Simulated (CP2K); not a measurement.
**GFN1-xTB run of CsBr (SMILES [Br][Cs])**

What is the energy change on altering one bond length of CsBr at GFN1-xTB? 

Program for the calculation: CP2K 2026.2.

8 further runs of the same task are left out: 5 that didn't finish, 3 set aside as unsound or not needed.

### Step 1. The molecule

CsBr: 2 atoms, total charge 0, spin state singlet. As SMILES, `[Br][Cs]`. Geometry: the measured bond length.

Bond lengths: Br1–Cs2 3.072 Å.

### Step 2. The energy at GFN1-xTB

Contents of calc.inp:

```
&FORCE_EVAL
   METHOD QUICKSTEP
   &DFT
      &QS
         METHOD XTB
         EPS_DEFAULT 1.0E-10
         &XTB
            GFN_TYPE 1
            CHECK_ATOMIC_CHARGES F
         &END XTB
      &END QS
      # cluster boundary conditions
      &POISSON
         PERIODIC NONE
         POISSON_SOLVER ANALYTIC
      &END POISSON
      # self-consistent field
      &SCF
         SCF_GUESS ATOMIC
         EPS_SCF 1.0E-07
         MAX_SCF 150
         ADDED_MOS 4
         &DIAGONALIZATION
            ALGORITHM STANDARD
         &END DIAGONALIZATION
         &MIXING
            METHOD DIRECT_P_MIXING
            ALPHA 0.4
         &END MIXING
         &SMEAR ON
            METHOD FERMI_DIRAC
            ELECTRONIC_TEMPERATURE [K] 300
         &END SMEAR
      &END SCF
      &PRINT
         &MOMENTS
            PERIODIC F
            REFERENCE COM
            MAX_MOMENT 1
         &END MOMENTS
         &MO ON
            ENERGIES T
            OCCUPATION_NUMBERS T
            NDIGITS 6
            &EACH
               QS_SCF 0
            &END EACH
            ADD_LAST NUMERIC
         &END MO
         &HIRSHFELD OFF
         &END HIRSHFELD
      &END PRINT
   &END DFT
   &SUBSYS
      # vacuum box
      &CELL
         ABC 16 16 19.1
         PERIODIC NONE
      &END CELL
      &COORD
         Br     8.000000     8.000000     8.013874
         Cs     8.000000     8.000000    11.086126
      &END COORD
   &END SUBSYS
&END FORCE_EVAL

&GLOBAL
   PROJECT calc
   RUN_TYPE ENERGY
   PRINT_LEVEL MEDIUM
&END GLOBAL
```

Run with:

```
$ OMP_NUM_THREADS=1 cp2k.psmp -i calc.inp -o calc.out
```

The log of the run:

```text
CP2K| version string:                                       CP2K version 2026.2
[...]
 GLOBAL| Method name                                                        CP2K
[...]
 GLOBAL| Run type                                                         ENERGY
[...]
                             - Atoms:                                          2
[...]
                             - Spherical basis functions:                     13
[...]
 Number of electrons:                                                          8
[...]
     1 P_Mix/Diag. 0.40E+00    0.0     1.98916785        -4.0532004116 -4.05E+00
[...]
    20 DIIS/Diag.  0.17E-08    0.0     0.00000003        -4.1838112810 -1.87E-13
  *** SCF run converged in    20 steps ***
[...]
  Fermi energy:                                                -0.27932345375392
[...]
 TB_DIPOLE| Moment [Debye]          0.00000000       0.00000000       6.00789483
 TB_DIPOLE| Derivative [a.u.]       0.00000000       0.00000000       0.00000000
[...]
 ENERGY| Total FORCE_EVAL ( QS ) energy [hartree]             -4.183811280967669
[...]
```

Run time: 0.36 s. Hardware: 1 thread of Arm Neoverse V1, shared host.

### Step 3. The distorted shape, same level

Contents of molecule.inp:

```
&GLOBAL
  PROJECT molecule
  RUN_TYPE ENERGY
  PRINT_LEVEL MEDIUM
&END

&FORCE_EVAL
  METHOD QUICKSTEP
  &DFT
    CHARGE 0
    MULTIPLICITY 1
    # Quickstep
    &QS
      METHOD XTB
      EPS_DEFAULT 1.0E-10
      &XTB
        GFN_TYPE 1
        CHECK_ATOMIC_CHARGES F
      &END
    &END
    # cluster boundary conditions
    &POISSON
      PERIODIC NONE
      POISSON_SOLVER ANALYTIC
    &END
    &SCF
      SCF_GUESS ATOMIC
      EPS_SCF 1.0E-07
      MAX_SCF 40
      &OT ON
        MINIMIZER CG
        PRECONDITIONER FULL_SINGLE_INVERSE
      &END
      &OUTER_SCF
        EPS_SCF 1.0E-07
        MAX_SCF 10
      &END
    &END
    &PRINT
      &MOMENTS
        PERIODIC F
        REFERENCE COM
        MAX_MOMENT 1
      &END
      &MO_CUBES
        NLUMO 3
        NHOMO -1
        WRITE_CUBE F
      &END
      &HIRSHFELD OFF
      &END
    &END
  &END
  &SUBSYS
    &CELL
      ABC [angstrom] 16 16 21.5
      PERIODIC NONE
    &END
    &COORD
      Br     8.000000     8.000000     7.984950
      Cs     8.000000     8.000000    13.515050
    &END
  &END
&END
```

Run with:

```
$ OMP_NUM_THREADS=1 cp2k.psmp -i molecule.inp -o molecule.out
```

The log of the run:

```text
CP2K| version string:                                       CP2K version 2026.2
[...]
 GLOBAL| Method name                                                        CP2K
[...]
 GLOBAL| Run type                                                         ENERGY
[...]
                             - Atoms:                                          2
[...]
                             - Spherical basis functions:                     13
[...]
 Number of electrons:                                                          8
[...]
     1 OT CG       0.80E-01    0.0     0.12452293        -3.9620373183 -3.96E+00
[...]
    22 OT CG       0.61E-01    0.0     0.00000009        -4.1257193455 -1.94E-13
  *** SCF run converged in    22 steps ***
[...]
 TB_DIPOLE| Moment [Debye]          0.00000000       0.00000000       9.90921761
 TB_DIPOLE| Derivative [a.u.]       0.00000000       0.00000000       0.00000000
[...]
 ENERGY| Total FORCE_EVAL ( QS ) energy [hartree]             -4.125719345499479
[...]
```

Wall time 0.95 s (1 thread of Arm Neoverse V1, shared host).

### Step 4. Results

Level: GFN1-xTB.

| quantity | value |
| --- | --- |
| first shape: total energy | -4.18381 Eh |
| first shape: dipole moment (from atomic charges alone) | 6.01 D |
| first shape: HOMO energy | -8.08 eV |
| first shape: LUMO energy | -7.12 eV |
| first shape: HOMO–LUMO gap | 0.96 eV |
| first shape: dispersion energy | -0.64 kJ/mol |
| distorted shape: total energy | -4.12572 Eh |
| distorted shape: dipole moment (from atomic charges alone) | 9.91 D |
| distorted shape: HOMO energy | -7.22 eV |
| distorted shape: dispersion energy | -1.25 kJ/mol |
| energy change with the Br1–Cs2 bond stretched from 3.072 to 5.530 Å | 1.581 eV |

In words: With the Br1–Cs2 bond stretched from 3.072 to 5.530 Å the energy rises by 1.58 eV (36 kcal/mol). The first shape isn't relaxed at this level, so the change isn't measured from a minimum. The dipole (first shape) comes from point charges on the atoms alone, without atomic dipoles, so it is partial. The dipole (distorted shape) comes from point charges on the atoms alone, without atomic dipoles, so it is partial.
